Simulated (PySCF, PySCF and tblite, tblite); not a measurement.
# PhOCF2H (C₇H₆F₂O): conformers and averaged spectra

Aim: find the conformers of PhOCF2H (C₇H₆F₂O) (`FC(F)Oc1ccccc1`), weigh them, and average their properties.

Programs: PySCF 2.14.0 with density-fitted response routines of our own, and tblite 0.8.0. All values are computed, except where a source is named. Atoms count from 0 throughout.

## 1. The molecule as given

16 atoms, charge 0, multiplicity 1; geometry from: MMFF94s geometry.

Bonds of the start (Å): C1–F2 1.36, C1–H10 1.10, C1–O3 1.42, C4–C5 1.40, C4–C9 1.40, C5–C6 1.39, C5–H11 1.09, C6–C7 1.39, C6–H12 1.09, C7–C8 1.39, C7–H13 1.09, C8–C9 1.39, C8–H14 1.10, C9–H15 1.09, F0–C1 1.34, O3–C4 1.36.

## 2. GFN2-xTB relaxation, conformer 1

The job: settings as JSON, then the geometry in Å.

```
{"job": {"xc": "GFN2-xTB", "basis": "xTB", "kind": "relax"}, "charge": 0, "multiplicity": 1}
F      2.658600     0.949100    -0.986500
C      2.712500    -0.060700    -0.103000
F      2.719600     0.457100     1.158600
O      1.610000    -0.932600    -0.271400
C      0.351500    -0.432900    -0.103200
C     -0.680900    -1.361900    -0.297700
C     -2.012800    -0.978100    -0.173900
C     -2.326800     0.342100     0.145700
C     -1.310100     1.267600     0.328100
C      0.020400     0.887400     0.205900
H      3.647200    -0.616300    -0.247300
H     -0.438100    -2.396200    -0.536900
H     -2.807500    -1.712700    -0.306000
H     -3.368500     0.637500     0.237100
H     -1.565000     2.309900     0.572400
H      0.782400     1.649600     0.366700
```

Run with:

```console
$ OMP_NUM_THREADS=1 python ens_run.py task.json out
```

The driver reads the study from task.json and runs its stages one after another.

What it wrote:

```text
step      E/eV     max force
  0    -859.11944    2.646
  1    -859.24907    0.645
  2    -859.26434    0.407
  3    -859.27057    0.301
  4    -859.27770    0.199
  5    -859.27904    0.174
  6    -859.28125    0.126
  7    -859.28252    0.086
  8    -859.28323    0.050
  9    -859.28351    0.043
 10    -859.28375    0.044
 11    -859.28401    0.041
 12    -859.28425    0.040
 13    -859.28425    0.040
 14    -859.28435    0.031
 15    -859.28451    0.035
 16    -859.28462    0.036
 17    -859.28481    0.036
 18    -859.28495    0.038
 19    -859.28509    0.032
 20    -859.28525    0.031
 21    -859.28541    0.031
 22    -859.28553    0.032
 23    -859.28562    0.038
 24    -859.28570    0.032
 25    -859.28575    0.020
 26    -859.28579    0.016
 27    -859.28581    0.016
 28    -859.28583    0.011
 29    -859.28584    0.006
 30    -859.28584    0.004
```

Hardware: 1 thread of Arm Neoverse V1, shared host.

Gain 0.166 eV; displacement 0.04 Å root mean square.

GFN2-xTB relaxation, conformer 2:

The job: settings as JSON, then the geometry in Å.

```
{"job": {"xc": "GFN2-xTB", "basis": "xTB", "kind": "relax"}, "charge": 0, "multiplicity": 1}
F      3.889200    -0.120400    -0.307500
C      2.622600     0.395900    -0.435100
F      2.570600     0.968600    -1.645500
O      1.721900    -0.690400    -0.384200
C      0.399400    -0.379600    -0.235800
C     -0.178000     0.864000    -0.523700
C     -1.546200     1.060500    -0.349200
C     -2.346200     0.015300     0.104000
C     -1.782500    -1.237900     0.364100
C     -0.420600    -1.428500     0.191200
H      2.467700     1.128400     0.366800
H      0.407200     1.695400    -0.896900
H     -1.996200     2.026300    -0.556800
H     -3.416400     0.162100     0.229000
H     -2.415600    -2.048400     0.703200
H      0.015600    -2.402400     0.401700
```

What it wrote:

```text
step      E/eV     max force
  0    -859.01835    2.109
  1    -859.12430    0.476
  2    -859.13667    0.293
  3    -859.14299    0.257
  4    -859.14764    0.174
  5    -859.14961    0.141
  6    -859.15115    0.110
  7    -859.15250    0.114
  8    -859.15343    0.075
  9    -859.15381    0.050
 10    -859.15404    0.043
 11    -859.15430    0.059
 12    -859.15458    0.058
 13    -859.15481    0.040
 14    -859.15481    0.040
 15    -859.15491    0.032
 16    -859.15516    0.046
 17    -859.15526    0.041
 18    -859.15544    0.036
 19    -859.15558    0.035
 20    -859.15576    0.036
 21    -859.15597    0.044
 22    -859.15621    0.045
 23    -859.15643    0.061
 24    -859.15665    0.064
 25    -859.15687    0.050
 26    -859.15706    0.036
 27    -859.15723    0.034
 28    -859.15738    0.037
 29    -859.15750    0.035
 30    -859.15757    0.024
 31    -859.15762    0.016
 32    -859.15765    0.013
 33    -859.15768    0.014
 34    -859.15772    0.017
 35    -859.15778    0.022
 36    -859.15787    0.025
 37    -859.15796    0.027
 38    -859.15804    0.021
 39    -859.15810    0.015
 40    -859.15814    0.014
 41    -859.15816    0.013
 42    -859.15819    0.011
 43    -859.15820    0.012
 44    -859.15821    0.010
 45    -859.15822    0.007
 46    -859.15823    0.006
 47    -859.15823    0.006
 48    -859.15824    0.006
 49    -859.15825    0.006
 50    -859.15825    0.006
 51    -859.15826    0.008
 52    -859.15826    0.008
 53    -859.15827    0.006
 54    -859.15828    0.005
 55    -859.15828    0.004
 56    -859.15828    0.003
```

Hardware: 1 thread of Arm Neoverse V1, shared host.

Relaxing gained 0.140 eV and moved the atoms by 0.06 Å on average (rms).

## 3. DFT optimisation, start 1: PBE0-D3(BJ)/def2-SVP

The job: settings as JSON, then the geometry in Å.

```
{"job": {"kind": "geom", "xc": "PBE0", "basis": "def2-SVP", "d3": "d3bj", "grid": 1, "maxiter": 40}, "charge": 0, "multiplicity": 1}
F      2.693609     0.953084    -0.964282
C      2.680738    -0.095655    -0.100294
F      2.757259     0.468933     1.133398
O      1.627413    -0.896371    -0.253147
C      0.321341    -0.405744    -0.102818
C     -0.609277    -1.348632     0.314693
C     -1.926662    -0.975482     0.495005
C     -2.317691     0.333425     0.260961
C     -1.383651     1.263778    -0.153929
C     -0.057467     0.904023    -0.339748
H      3.598425    -0.682677    -0.263702
H     -0.279852    -2.359917     0.490256
H     -2.649045    -1.709193     0.818856
H     -3.347204     0.624840     0.402276
H     -1.679758     2.285153    -0.338347
H      0.650158     1.649556    -0.664570
```

What it wrote:

```text
step      E/eV     max force
  0    -14810.85700   1.3958
  1    -14810.92561   0.4370
  2    -14810.92807   0.4554
  3    -14810.93551   0.0615
  4    -14810.93366   0.4792
  5    -14810.93722   0.0648
  6    -14810.93836   0.1283
  7    -14810.93877   0.2272
  8    -14810.93979   0.0963
  9    -14810.94025   0.0576
 10    -14810.94056   0.0742
 11    -14810.94119   0.0783
 12    -14810.94097   0.2732
 13    -14810.94237   0.1199
 14    -14810.94377   0.0754
 15    -14810.94174   0.3242
 16    -14810.94426   0.0773
 17    -14810.94473   0.0860
 18    -14810.94504   0.0954
 19    -14810.94530   0.0233
```

Wall time 4.6 min (1 thread of Arm Neoverse V1, shared host); peak memory 0.67 GiB.

The energy fell by 0.088 eV, and the atoms moved 0.25 Å (root mean square).

## 4. DFT optimisation, start 2: PBE0-D3(BJ)/def2-SVP

The job: settings as JSON, then the geometry in Å.

```
{"job": {"kind": "geom", "xc": "PBE0", "basis": "def2-SVP", "d3": "d3bj", "grid": 1, "maxiter": 40}, "charge": 0, "multiplicity": 1}
F      3.824092    -0.136078    -0.206912
C      2.602449     0.360241    -0.448199
F      2.672348     0.928448    -1.682543
O      1.724077    -0.656781    -0.403641
C      0.372676    -0.369481    -0.242711
C     -0.185471     0.871224    -0.507112
C     -1.547999     1.051667    -0.323006
C     -2.345071     0.008580     0.110480
C     -1.779529    -1.232352     0.358417
C     -0.422745    -1.425170     0.185825
H      2.405383     1.176262     0.274617
H      0.415800     1.689249    -0.872757
H     -1.983056     2.017686    -0.529207
H     -3.404638     0.158760     0.249180
H     -2.396567    -2.053143     0.690589
H      0.040652    -2.380168     0.372520
```

What it wrote:

```text
step      E/eV     max force
  0    -14810.87783   1.2334
  1    -14810.93466   0.4747
  2    -14810.93848   0.0736
  3    -14810.93880   0.1636
  4    -14810.93928   0.0697
  5    -14810.93951   0.0770
  6    -14810.93954   0.0428
  7    -14810.93960   0.0100
```

It took 1.8 min on 1 thread of Arm Neoverse V1, shared host; peak memory 0.67 GiB.

Relaxing gained 0.062 eV and moved the atoms by 0.09 Å on average (rms).

## 5. Shieldings, conformer 1: PBE0/pcSseg-1 in chloroform

The job: settings as JSON, then the geometry in Å.

```
{"job": {"xc": "PBE0", "basis": "pcSseg-1", "solvent": "chloroform", "kind": "nmr", "pop": true}, "charge": 0, "multiplicity": 1}
F      2.636009     0.586114    -1.349699
C      2.700794    -0.064674    -0.172736
F      2.784145     0.873977     0.787554
O      1.637760    -0.880465     0.012334
C      0.345938    -0.403425     0.063072
C     -0.621995    -1.372822     0.324358
C     -1.962075    -1.008926     0.395615
C     -2.341093     0.320147     0.208335
C     -1.364663     1.278168    -0.051719
C     -0.016431     0.930273    -0.128086
H      3.604793    -0.692676    -0.153393
H     -0.300458    -2.405645     0.468472
H     -2.715694    -1.772728     0.600387
H     -3.392868     0.607096     0.264913
H     -1.648785     2.322454    -0.200533
H      0.732958     1.692253    -0.334266
```

What it wrote:

```text
coarse grid: 14584 points
cycle   1  E = -544.4200322570  dE =  1.843e+00  |g| = 8.500e-01  |ddm| = 3.887e+00
cycle   2  E = -544.3394409358  dE =  8.059e-02  |g| = 1.129e+00  |ddm| = 1.120e+00
cycle   3  E = -544.5474220306  dE = -2.080e-01  |g| = 6.640e-02  |ddm| = 6.144e-01
cycle   4  E = -544.5479960556  dE = -5.740e-04  |g| = 4.290e-02  |ddm| = 8.450e-02
cycle   5  E = -544.5484203187  dE = -4.243e-04  |g| = 1.024e-02  |ddm| = 4.194e-02
cycle   6  E = -544.5484436199  dE = -2.330e-05  |g| = 3.343e-03  |ddm| = 1.101e-02
cycle   7  E = -544.5484463595  dE = -2.740e-06  |g| = 4.176e-04  |ddm| = 3.036e-03
final grid: 145104 points
cycle   8  E = -544.6302339612  dE = -4.347e-05  |g| = 1.037e-02  |ddm| = 4.816e-02
cycle   9  E = -544.6302177285  dE =  1.623e-05  |g| = 1.429e-02  |ddm| = 1.701e-02
cycle  10  E = -544.6302549157  dE = -3.719e-05  |g| = 1.361e-03  |ddm| = 9.765e-03
cycle  11  E = -544.6302552977  dE = -3.820e-07  |g| = 3.191e-04  |ddm| = 1.290e-03
cycle  12  E = -544.6302553129  dE = -1.516e-08  |g| = 1.178e-04  |ddm| = 2.735e-04
cycle  13  E = -544.6302553153  dE = -2.449e-09  |g| = 2.870e-05  |ddm| = 9.694e-05
cycle  14  E = -544.6302553155  dE = -1.771e-10  |g| = 1.158e-05  |ddm| = 3.200e-05
converged SCF energy = -544.6302553155

GIAO shielding tensors (ppm)
atom      isotropic    diamagn.    paramagn.     s11        s22        s33       span
  0 F      279.163     475.124    -195.961    180.059    312.173    345.258    165.199
  1 C       65.246     232.704    -167.459     52.109     70.957     72.672     20.563
  2 F      281.495     474.833    -193.338    180.985    312.798    350.702    169.716
  3 O      164.998     399.073    -234.075    115.979    168.183    210.834     94.855
  4 C       28.833     256.997    -228.164    -67.691     40.492    113.698    181.389
  5 C       60.975     252.399    -191.424    -29.857     47.083    165.698    195.555
  6 C       48.309     253.427    -205.119    -61.519     31.412    175.033    236.551
  7 C       55.619     254.069    -198.450    -52.389     40.906    178.339    230.729
  8 C       49.318     253.769    -204.451    -60.005     32.756    175.203    235.208
  9 C       63.533     256.841    -193.309    -21.693     42.117    170.174    191.866
 10 H       24.615      24.162       0.453     20.990     22.591     30.263      9.273
 11 H       23.940      30.752      -6.812     19.951     23.878     27.990      8.038
 12 H       23.572      29.192      -5.620     20.129     24.342     26.245      6.116
 13 H       23.875      29.282      -5.406     20.568     24.867     26.191      5.623
 14 H       23.657      30.070      -6.413     20.077     24.188     26.707      6.630
 15 H       23.629      32.536      -8.907     18.414     22.891     29.581     11.168
```

Run time: 30 s. Hardware: 1 thread of Arm Neoverse V1, shared host; peak memory 1.1 GiB.

Key values: HOMO -7.05 eV, LUMO -0.43 eV; dipole 0.84 D.

## 6. Single-point energy, conformer 1: B3LYP/def2-SVPD in chloroform

The job, as its differences from that of step 5:

```diff
@@ -1,2 +1,2 @@
-{"job": {"xc": "PBE0", "basis": "pcSseg-1", "solvent": "chloroform", "kind": "nmr", "pop": true}, "charge": 0, "multiplicity": 1}
+{"job": {"xc": "B3LYP", "basis": "def2-SVPD", "solvent": "chloroform", "kind": "sp"}, "charge": 0, "multiplicity": 1}
 F      2.636009     0.586114    -1.349699
```

What it wrote:

```text
coarse grid: 14584 points
cycle   1  E = -544.6640274353  dE =  1.693e+00  |g| = 8.623e-01  |ddm| = 1.895e+01
cycle   2  E = -544.5410079635  dE =  1.230e-01  |g| = 1.220e+00  |ddm| = 5.142e+00
cycle   3  E = -544.8019410087  dE = -2.609e-01  |g| = 7.511e-02  |ddm| = 2.057e+00
cycle   4  E = -544.8027432872  dE = -8.023e-04  |g| = 4.601e-02  |ddm| = 4.869e-01
cycle   5  E = -544.8032616764  dE = -5.184e-04  |g| = 1.125e-02  |ddm| = 2.348e-01
cycle   6  E = -544.8032906870  dE = -2.901e-05  |g| = 4.244e-03  |ddm| = 5.119e-02
cycle   7  E = -544.8032953590  dE = -4.672e-06  |g| = 4.967e-04  |ddm| = 1.904e-02
final grid: 145104 points
cycle   8  E = -544.8980553705  dE = -5.419e-05  |g| = 5.819e-03  |ddm| = 3.493e-01
cycle   9  E = -544.8980504632  dE =  4.907e-06  |g| = 7.824e-03  |ddm| = 5.851e-02
cycle  10  E = -544.8980627642  dE = -1.230e-05  |g| = 7.178e-04  |ddm| = 3.582e-02
cycle  11  E = -544.8980628661  dE = -1.018e-07  |g| = 2.513e-04  |ddm| = 3.041e-03
cycle  12  E = -544.8980628782  dE = -1.208e-08  |g| = 1.017e-04  |ddm| = 1.374e-03
cycle  13  E = -544.8980628803  dE = -2.145e-09  |g| = 2.380e-05  |ddm| = 3.563e-04
cycle  14  E = -544.8980628804  dE = -1.271e-10  |g| = 5.280e-06  |ddm| = 1.859e-04
converged SCF energy = -544.8980628804
```

Run time: 22 s. Hardware: 1 thread of Arm Neoverse V1, shared host; peak memory 1 GiB.

This run: HOMO -6.81 eV, LUMO -0.64 eV; dipole 0.93 D.

## 7. Shieldings, conformer 2: PBE0/pcSseg-1 in chloroform

The job: settings as JSON, then the geometry in Å.

```
{"job": {"xc": "PBE0", "basis": "pcSseg-1", "solvent": "chloroform", "kind": "nmr", "pop": false}, "charge": 0, "multiplicity": 1}
F      3.804305    -0.196107    -0.227257
C      2.611005     0.360639    -0.412655
F      2.665521     1.068405    -1.560455
O      1.706933    -0.649881    -0.506959
C      0.379375    -0.374051    -0.308474
C     -0.191689     0.868859    -0.587917
C     -1.554658     1.056360    -0.354742
C     -2.344000     0.018347     0.132647
C     -1.762121    -1.224036     0.390913
C     -0.402935    -1.423214     0.176440
H      2.379405     1.057945     0.413849
H      0.410197     1.673330    -1.012227
H     -2.001895     2.029015    -0.572932
H     -3.410917     0.173152     0.305754
H     -2.372218    -2.047157     0.770190
H      0.076093    -2.382661     0.379364
```

What it wrote:

```text
coarse grid: 14584 points
cycle   1  E = -544.4189609882  dE =  1.853e+00  |g| = 8.483e-01  |ddm| = 3.875e+00
cycle   2  E = -544.3317509289  dE =  8.721e-02  |g| = 1.146e+00  |ddm| = 1.161e+00
cycle   3  E = -544.5461687548  dE = -2.144e-01  |g| = 6.727e-02  |ddm| = 6.472e-01
cycle   4  E = -544.5467534936  dE = -5.847e-04  |g| = 4.329e-02  |ddm| = 8.730e-02
cycle   5  E = -544.5471908443  dE = -4.374e-04  |g| = 1.018e-02  |ddm| = 4.319e-02
cycle   6  E = -544.5472147753  dE = -2.393e-05  |g| = 3.273e-03  |ddm| = 1.112e-02
cycle   7  E = -544.5472174218  dE = -2.646e-06  |g| = 4.283e-04  |ddm| = 2.980e-03
final grid: 145104 points
cycle   8  E = -544.6303708394  dE = -4.941e-05  |g| = 1.090e-02  |ddm| = 4.626e-02
cycle   9  E = -544.6303512719  dE =  1.957e-05  |g| = 1.530e-02  |ddm| = 1.839e-02
cycle  10  E = -544.6303940518  dE = -4.278e-05  |g| = 1.383e-03  |ddm| = 1.076e-02
cycle  11  E = -544.6303944503  dE = -3.985e-07  |g| = 3.205e-04  |ddm| = 1.345e-03
cycle  12  E = -544.6303944655  dE = -1.512e-08  |g| = 1.269e-04  |ddm| = 2.977e-04
cycle  13  E = -544.6303944683  dE = -2.829e-09  |g| = 3.052e-05  |ddm| = 1.051e-04
cycle  14  E = -544.6303944685  dE = -2.044e-10  |g| = 1.137e-05  |ddm| = 3.398e-05
converged SCF energy = -544.6303944685

GIAO shielding tensors (ppm)
atom      isotropic    diamagn.    paramagn.     s11        s22        s33       span
  0 F      280.166     466.656    -186.489    184.258    309.316    346.926    162.668
  1 C       63.791     243.900    -180.109     48.187     69.291     73.895     25.708
  2 F      268.634     473.716    -205.082    189.684    268.085    348.133    158.448
  3 O      160.994     401.486    -240.492    127.487    150.586    204.909     77.422
  4 C       26.291     256.205    -229.914    -67.784     32.324    114.333    182.116
  5 C       64.865     256.941    -192.076    -24.935     47.799    171.731    196.666
  6 C       48.488     253.621    -205.133    -61.260     31.528    175.195    236.455
  7 C       54.572     254.074    -199.502    -54.519     39.850    178.384    232.903
  8 C       48.085     253.637    -205.552    -61.259     30.431    175.084    236.343
  9 C       60.186     252.524    -192.338    -30.361     45.499    165.420    195.781
 10 H       25.017      28.848      -3.831     22.538     24.838     27.675      5.138
 11 H       23.984      32.092      -8.108     18.681     23.863     29.407     10.726
 12 H       23.590      29.847      -6.257     19.971     24.125     26.674      6.702
 13 H       23.800      29.264      -5.464     20.500     24.710     26.189      5.689
 14 H       23.545      29.261      -5.716     20.062     24.308     26.266      6.205
 15 H       23.825      30.865      -7.040     19.784     23.798     27.893      8.109
```

Run time: 28 s. Hardware: 1 thread of Arm Neoverse V1, shared host; peak memory 1.1 GiB.

This run: HOMO -7.14 eV, LUMO -0.53 eV; dipole 3.00 D.

## 8. Single-point energy, conformer 2: B3LYP/def2-SVPD in chloroform

The job, as its differences from that of step 7:

```diff
@@ -1,2 +1,2 @@
-{"job": {"xc": "PBE0", "basis": "pcSseg-1", "solvent": "chloroform", "kind": "nmr", "pop": false}, "charge": 0, "multiplicity": 1}
+{"job": {"xc": "B3LYP", "basis": "def2-SVPD", "solvent": "chloroform", "kind": "sp"}, "charge": 0, "multiplicity": 1}
 F      3.804305    -0.196107    -0.227257
```

What it wrote:

```text
coarse grid: 14584 points
cycle   1  E = -544.6642131701  dE =  1.704e+00  |g| = 8.597e-01  |ddm| = 1.632e+01
cycle   2  E = -544.5324493234  dE =  1.318e-01  |g| = 1.239e+00  |ddm| = 4.449e+00
cycle   3  E = -544.8016575828  dE = -2.692e-01  |g| = 7.738e-02  |ddm| = 1.888e+00
cycle   4  E = -544.8025058403  dE = -8.483e-04  |g| = 4.705e-02  |ddm| = 5.070e-01
cycle   5  E = -544.8030520061  dE = -5.462e-04  |g| = 1.110e-02  |ddm| = 2.427e-01
cycle   6  E = -544.8030811419  dE = -2.914e-05  |g| = 4.126e-03  |ddm| = 4.495e-02
cycle   7  E = -544.8030855753  dE = -4.433e-06  |g| = 5.521e-04  |ddm| = 1.729e-02
final grid: 145104 points
cycle   8  E = -544.8992125513  dE = -6.130e-05  |g| = 6.054e-03  |ddm| = 2.731e-01
cycle   9  E = -544.8992063088  dE =  6.242e-06  |g| = 8.356e-03  |ddm| = 6.671e-02
cycle  10  E = -544.8992205189  dE = -1.421e-05  |g| = 8.549e-04  |ddm| = 3.555e-02
cycle  11  E = -544.8992206655  dE = -1.466e-07  |g| = 2.642e-04  |ddm| = 2.984e-03
cycle  12  E = -544.8992206780  dE = -1.245e-08  |g| = 1.046e-04  |ddm| = 1.241e-03
cycle  13  E = -544.8992206801  dE = -2.143e-09  |g| = 2.396e-05  |ddm| = 4.120e-04
cycle  14  E = -544.8992206803  dE = -1.280e-10  |g| = 6.600e-06  |ddm| = 1.504e-04
converged SCF energy = -544.8992206803
```

Run time: 21 s. Hardware: 1 thread of Arm Neoverse V1, shared host; peak memory 1 GiB.

This run: HOMO -6.91 eV, LUMO -0.74 eV; dipole 3.11 D.

(Part 1 of 2 ends here.)
